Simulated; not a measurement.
# KPd7: one candidate of a structure search, part 4 of 4

Where does this trial cell of KPd7 go when cell and atoms are let free?

DFT PBE, scalar-relativistic, plane waves, PAW. Earlier steps stand in the parts before.

## (6) What came out

This closing draws on all 4 parts. Changes of volume or cell count from the first structure of part 1.

```
                              quantity                                                                       value
symmetry at the end (tolerance 0.05 Å)                                                space group P6/mmm (No. 191)
                     conventional cell  a = 4.695 Å, b = 4.695 Å, c = 7.989 Å, α = 90.00°, β = 90.00°, γ = 120.00°
                                volume                                                               19.06 Å³/atom
              energy over the elements                                                               +0.41 eV/atom
                       gap on the mesh                                                                none (metal)
```

**Reading.** The space group P6/mmm (No. 191) is kept, and the volume per atom grows by 8.2 % from the first guess. The formation energy is positive, so the separate elements lie lower. No finished test with a distortion of lower symmetry is shown, so the end may be a saddle point. Other magnetic orders were not searched.

Wall time of the runs with 8 atoms in the input, where recorded: PBE single point (2 runs), 5 to 23 s each; PBE cell relaxation (2 runs), 28 s to 1.9 min each. They ran on one thread of Intel Xeon Platinum 8581C (Emerald Rapids). Each time covers all that its run computed. The hosts were shared with other jobs. The program was a development build.
